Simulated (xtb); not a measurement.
# GFN2-xTB run of CH3AlF2O (SMILES C[O][Al]([F])[F])

Wanted: a structure relaxation of CH3AlF2O. 

Program for the calculation: xtb 6.7.1 later snapshot.

3 further runs of the same task are left out: 3 set aside as unsound or not needed.

**1. Starting point**

CH3AlF2O has 8 atoms, charge 0, and is taken as a singlet. SMILES: `C[O][Al]([F])[F]`. All atoms were displaced at random from a relaxed shape. The run starts from this shape.

Bond lengths: C1–O2 1.345 Å, O2–Al3 1.749 Å, Al3–F4 1.563 Å, Al3–F5 1.654 Å, C1–H6 0.973 Å, C1–H7 1.085 Å, C1–H8 1.254 Å. Angles: C1–O2–Al3 134.6°, O2–Al3–F4 119.5°, O2–Al3–F5 120.6°, F4–Al3–F5 119.3°, O2–C1–H6 116.1°, O2–C1–H7 113.3°, O2–C1–H8 112.9°, H6–C1–H7 110.4°, H6–C1–H8 97.8°, H7–C1–H8 104.8°.

**2. A geometry optimisation at GFN2-xTB**

Input file .CHRG:

```
0
```

Input file .UHF:

```
0
```

Input file start.xyz:

```xyz
8

C     -0.20337000     0.83475000     0.89339000
O     -0.50553000    -0.29951000     0.23699000
Al     0.25103000    -1.21345000    -1.04857000
F     -0.36117000    -2.58446000    -1.48275000
F      1.47470000    -0.55302000    -1.94487000
H      0.47695000     1.39708000     0.48436000
H      0.01690000     0.67702000     1.94388000
H     -1.14032000     1.66851000     0.88465000
```

The run is started by

```console
xtb start.xyz --gfn 2 -o loose > xtb.out 2> xtb.err
```

Output:

```text
* xtb version 6.7.1
   ID    Z sym.   atoms
    1    6 C      1
    2    8 O      2
    3   13 Al     3
    4    9 F      4, 5
    5    1 H      6-8

           -------------------------------------------------
          |                Calculation Setup                |
           -------------------------------------------------

          program call               : xtb start.xyz --gfn 2 -o loose
          coordinate file            : start.xyz
          omp threads                :                     1

           -------------------------------------------------
          |                 G F N 2 - x T B                 |
           -------------------------------------------------

      * Hamiltonian:
        H0-scaling (s, p, d)           1.850000    2.230000    2.230000
        zeta-weighting                 0.500000
      * Dispersion:
        s8                             2.700000
        a1                             0.520000
        a2                             5.000000
        s9                             5.000000
      * Repulsion:
        kExp                           1.500000    1.000000
        rExp                           1.000000
      * Coulomb:
        alpha                          2.000000
        third order                    shell-resolved
        anisotropic                    true
        a3                             3.000000
        a5                             4.000000
        cn-shift                       1.200000
        cn-exp                         4.000000
        max-rad                        5.000000

          ...................................................
          :                      SETUP                      :
          :.................................................:
          :  # basis functions                  29          :
          :  # atomic orbitals                  28          :
          :  # shells                           14          :
          :  # electrons                        30          :
          :  max. iterations                   250          :
          :  Hamiltonian                  GFN2-xTB          :
          :  restarted?                      false          :
          :  GBSA solvation                  false          :
          :  PC potential                    false          :
          :  electronic temp.          300.0000000     K    :
          :  accuracy                    1.0000000          :
          :  -> integral cutoff          0.2500000E+02      :
          :  -> integral neglect         0.1000000E-07      :
          :  -> SCF convergence          0.1000000E-05 Eh   :
          :  -> wf. convergence          0.1000000E-03 e    :
          :  Broyden damping             0.4000000          :
          :  net charge                          0          :
          :  unpaired electrons                  0          :
          ...................................................

 iter      E             dE          RMSdq      gap      omega  full diag
   1    -18.5047705 -0.185048E+02  0.131E+01    5.19       0.0  T
   2    -18.5559043 -0.511337E-01  0.731E+00    4.15       1.0  T
   3    -18.5620792 -0.617499E-02  0.106E+00    3.25       1.0  T
[... 8 lines of this table left out ...]
  12    -18.5665901 -0.243750E-08  0.231E-04    3.59     153.1  T

   *** convergence criteria satisfied after 12 iterations ***

         #    Occupation            Energy/Eh            Energy/eV
      -------------------------------------------------------------
         1        2.0000           -0.8379706             -22.8023
       ...           ...                  ...                  ...
         9        2.0000           -0.5357912             -14.5796
        10        2.0000           -0.5349773             -14.5575
        11        2.0000           -0.5227471             -14.2247
[... 8 lines of this table left out ...]
        20                         -0.0349755              -0.9517
       ...                                ...                  ...
        28                          1.1307072              30.7681
      -------------------------------------------------------------
                  HL-Gap            0.1318096 Eh            3.5867 eV
             Fermi-level           -0.3716150 Eh          -10.1122 eV

 SCC (total)                   0 d,  0 h,  0 min,  0.003 sec
 SCC setup                      ...        0 min,  0.000 sec (  1.475%)
 Dispersion                     ...        0 min,  0.000 sec (  0.676%)
 classical contributions        ...        0 min,  0.000 sec (  0.136%)
 integral evaluation            ...        0 min,  0.000 sec ( 14.185%)
 iterations                     ...        0 min,  0.002 sec ( 57.762%)
 molecular gradient             ...        0 min,  0.001 sec ( 23.963%)
 printout                       ...        0 min,  0.000 sec (  1.523%)

[... 3 lines left out ...]
         :: total energy             -18.444311595438 Eh    ::
[... 32 lines left out ...]
          :   energy convergence         0.5000000E-04 Eh   :
          :   grad. convergence          0.4000000E-02 Eh/α :
[... 26 lines left out ...]
 * total energy  :   -18.4443116 Eh     change       -0.1498357E-09 Eh
[... 16 lines left out ...]
 * total energy  :   -18.4691827 Eh     change       -0.2487108E-01 Eh
[... 16 lines left out ...]
 * total energy  :   -18.4749621 Eh     change       -0.5779449E-02 Eh
[... 16 lines left out ...]
 * total energy  :   -18.4760081 Eh     change       -0.1045987E-02 Eh
[... 18 lines left out ...]
 * total energy  :   -18.4763620 Eh     change       -0.3538378E-03 Eh
[... 16 lines left out ...]
 * total energy  :   -18.4766818 Eh     change       -0.3198842E-03 Eh
[... 16 lines left out ...]
 * total energy  :   -18.4768888 Eh     change       -0.2069679E-03 Eh
[... 16 lines left out ...]
 * total energy  :   -18.4771750 Eh     change       -0.2861592E-03 Eh
[... 18 lines left out ...]
 * total energy  :   -18.4773868 Eh     change       -0.2118856E-03 Eh
[... 16 lines left out ...]
 * total energy  :   -18.4775774 Eh     change       -0.1905935E-03 Eh
[... 18 lines left out ...]
 * total energy  :   -18.4776630 Eh     change       -0.8550930E-04 Eh
[... 17 lines left out ...]
 * total energy  :   -18.4776965 Eh     change       -0.3356074E-04 Eh
[... 4 lines left out ...]
   *** GEOMETRY OPTIMIZATION CONVERGED AFTER 12 ITERATIONS ***
[... 2 lines left out ...]
 total energy gain   :        -0.0333849 Eh      -20.9494 kcal/mol
[... 15 lines left out ...]
 final structure:
[... 30 lines left out ...]
          |                Final Singlepoint                |
[... 18 lines left out ...]
          :  -> SCF convergence          0.1000000E-05 Eh   :
          :  -> wf. convergence          0.1000000E-03 e    :
[... 10 lines left out ...]
   *** convergence criteria satisfied after 3 iterations ***
[... 16 lines left out ...]
 SCC (total)                   0 d,  0 h,  0 min,  0.002 sec
 SCC setup                      ...        0 min,  0.000 sec (  9.617%)
 Dispersion                     ...        0 min,  0.000 sec (  0.599%)
 classical contributions        ...        0 min,  0.000 sec (  0.226%)
 integral evaluation            ...        0 min,  0.000 sec ( 23.661%)
 iterations                     ...        0 min,  0.001 sec ( 26.746%)
 molecular gradient             ...        0 min,  0.001 sec ( 35.965%)
 printout                       ...        0 min,  0.000 sec (  2.769%)

         :::::::::::::::::::::::::::::::::::::::::::::::::::::
         ::                     SUMMARY                     ::
         :::::::::::::::::::::::::::::::::::::::::::::::::::::
         :: total energy             -18.477696512139 Eh    ::
         :: gradient norm              0.003949843085 Eh/a0 ::
         :: HOMO-LUMO gap              4.071096170240 eV    ::
         ::.................................................::
         :: SCC energy               -18.582646232228 Eh    ::
         :: -> isotropic ES            0.088102043370 Eh    ::
         :: -> anisotropic ES          0.003761574116 Eh    ::
         :: -> anisotropic XC         -0.002931164007 Eh    ::
         :: -> dispersion             -0.003167965005 Eh    ::
         :: repulsion energy           0.104949720089 Eh    ::
         :: add. restraining           0.000000000000 Eh    ::
         :: total charge              -0.000000000000 e     ::
         :::::::::::::::::::::::::::::::::::::::::::::::::::::

           -------------------------------------------------
          |                Property Printout                |
           -------------------------------------------------

    * Orbital Energies and Occupations

         #    Occupation            Energy/Eh            Energy/eV
      -------------------------------------------------------------
         1        2.0000           -0.8251175             -22.4526
       ...           ...                  ...                  ...
         3        2.0000           -0.7085073             -19.2795
         4        2.0000           -0.6415231             -17.4567
         5        2.0000           -0.5711434             -15.5416
[... 20 lines of this table left out ...]
        26                          0.4192590              11.4086
       ...                                ...                  ...
        28                          1.0417302              28.3469
      -------------------------------------------------------------
                  HL-Gap            0.1496100 Eh            4.0711 eV
             Fermi-level           -0.3755807 Eh          -10.2201 eV

     #   Z          covCN         q      C6AA      α(0)
     1   6          3.642     0.036    20.315     6.480
     2   8          1.586    -0.311    19.241     5.919
     3  13          2.098     0.549   147.639    28.565
[... 4 lines of this table left out ...]
     8   1          0.924     0.062     2.176     2.307

 Mol. C6AA /au·bohr⁶  :        973.348577
 Mol. C8AA /au·bohr⁸  :      39818.611247
 Mol. α(0) /au        :         55.934035

Wiberg/Mayer (AO) data.
largest (>0.10) Wiberg bond orders for each atom

 ---------------------------------------------------------------------------
     #   Z sym  total        # sym  WBO       # sym  WBO       # sym  WBO
 ---------------------------------------------------------------------------
     1   6      3.929 --     6      0.980     8      0.977     7      0.977
                             2      0.956
     2   8      2.437 --     3      1.372     1      0.956
     3  13      3.914 --     2      1.372     4      1.251     5      1.237
     4   9      1.340 --     3      1.251
     5   9      1.333 --     3      1.237
     6   1      0.997 --     1      0.980
     7   1      0.996 --     1      0.977
     8   1      0.996 --     1      0.977
 ---------------------------------------------------------------------------

Topologies differ in total number of bonds
Writing topology from bond orders to xtbtopo.mol

molecular dipole:
                 x           y           z       tot (Debye)
 q only:       -0.140       0.835       0.746
   full:       -0.112       0.872       0.745       2.929
molecular quadrupole (traceless):
                xx          xy          yy          xz          yz          zz
 q only:        0.134      -1.531      -0.473       1.898      -1.113       0.339
  q+dip:        0.822      -1.690      -1.193       2.091      -2.179       0.371
   full:        0.583      -3.327      -1.251       4.245      -2.912       0.668

           -------------------------------------------------
          |                Geometry Summary                 |
           -------------------------------------------------

      molecular mass/u    :       96.0123079
   center of mass at/Å    :        0.2051324      -0.8590840      -0.8324627
  moments of inertia/u·Å² :        0.7916529E+02   0.1945489E+03   0.2705026E+03
rotational constants/cm⁻¹ :        0.2129422E+00   0.8664985E-01   0.6231966E-01

 * 7 selected distances

     #   Z          #   Z                                           value/Å
     1   6          2   8                                         1.4008688
     2   8          3  13                                         1.6347556
     3  13          4   9                                         1.6360160
     3  13          5   9                                         1.6427432 (max)
     1   6          6   1                                         1.0943760
     1   6          7   1                                         1.0924685
     1   6          8   1                                         1.0921073 (min)

 * 4 distinct bonds (by element types)

   Z      Z             #   av. dist./Å        max./Å        min./Å
   1 H    6 C           3     1.0929840     1.0943760     1.0921073
   6 C    8 O           1     1.4008688     1.4008688     1.4008688
   8 O   13 Al          1     1.6347556     1.6347556     1.6347556
   9 F   13 Al          2     1.6393796     1.6427432     1.6360160

optimized geometry written to: xtbopt.xyz

           -------------------------------------------------
          | TOTAL ENERGY              -18.477696512139 Eh   |
          | GRADIENT NORM               0.003949843085 Eh/α |
          | HOMO-LUMO GAP               4.071096170240 eV   |
           -------------------------------------------------

------------------------------------------------------------------------
------------------------------------------------------------------------
 total:
 * wall-time:     0 d,  0 h,  0 min,  0.039 sec
 *  cpu-time:     0 d,  0 h,  0 min,  0.039 sec
 * ratio c/w:     1.000 speedup
 SCF:
 * wall-time:     0 d,  0 h,  0 min,  0.004 sec
 *  cpu-time:     0 d,  0 h,  0 min,  0.004 sec
 * ratio c/w:     1.000 speedup
 ANC optimizer:
 * wall-time:     0 d,  0 h,  0 min,  0.029 sec
 *  cpu-time:     0 d,  0 h,  0 min,  0.029 sec
 * ratio c/w:     1.000 speedup
```

Standard error:

```text
normal termination of xtb
```

It also wrote xtbopt.xyz:

```text
8
 energy: -18.477696512139 gnorm: 0.003949843085 xtb: 6.7.1
C           -0.25703362835398        0.92971060273463        0.94769881551158
O           -0.20892407438845       -0.18918056567693        0.10615200518955
Al           0.28675192535822       -1.14442299626635       -1.12439367633923
F           -0.52256550870824       -2.54787348682415       -1.35216543583583
F            1.53411011704351       -0.79153557963532       -2.13343919778672
H            0.50937808370110        1.66264262647625        0.67736131329537
H           -0.09203886521051        0.60995051754858        1.97921106173774
H           -1.24048804944164        1.39762888164329        0.86665511422754
```

It took 0.05 s on 1 thread of Arm Neoverse V2, shared host.

Step by step:

```csv
step,energy from the first frame kept (eV)
0,0.0000
1,-0.6768
2,-0.8340
3,-0.8625
4,-0.8721
5,-0.8808
6,-0.8865
7,-0.8943
8,-0.9000
9,-0.9052
10,-0.9075
11,-0.9085
```

After the run. Bond lengths: C1–O2 1.401 Å, O2–Al3 1.635 Å, Al3–F4 1.636 Å, Al3–F5 1.643 Å, C1–H6 1.094 Å, C1–H7 1.092 Å, C1–H8 1.092 Å. Angles: C1–O2–Al3 158.3°, O2–Al3–F4 117.1°, O2–Al3–F5 124.5°, F4–Al3–F5 118.3°, O2–C1–H6 111.3°, O2–C1–H7 109.2°, O2–C1–H8 109.2°, H6–C1–H7 108.9°, H6–C1–H8 109.0°, H7–C1–H8 109.4°.

**3. Results**

At GFN2-xTB:

| quantity | value |
| --- | --- |
| total energy at the end | -18.47770 Eh |
| dipole moment | 2.93 D |
| HOMO energy | -12.26 eV |
| LUMO energy | -8.18 eV |
| HOMO–LUMO gap | 4.07 eV |
| dispersion energy | -8.32 kJ/mol |
| mean polarisability (D4 model) | 55.9 bohr³ |

**Reading.** At the final geometry: Bond lengths: C1–O2 1.401 Å, O2–Al3 1.635 Å, Al3–F4 1.636 Å, Al3–F5 1.643 Å, C1–H6 1.094 Å, C1–H7 1.092 Å, C1–H8 1.092 Å. Angles: C1–O2–Al3 158.3°, O2–Al3–F4 117.1°, O2–Al3–F5 124.5°, F4–Al3–F5 118.3°, O2–C1–H6 111.3°, O2–C1–H7 109.2°, O2–C1–H8 109.2°, H6–C1–H7 108.9°, H6–C1–H8 109.0°, H7–C1–H8 109.4°. The optimisation took 12 steps and changed the energy by -0.908 eV. Mulliken charges run from -0.31 on O2 to +0.55 on Al3.
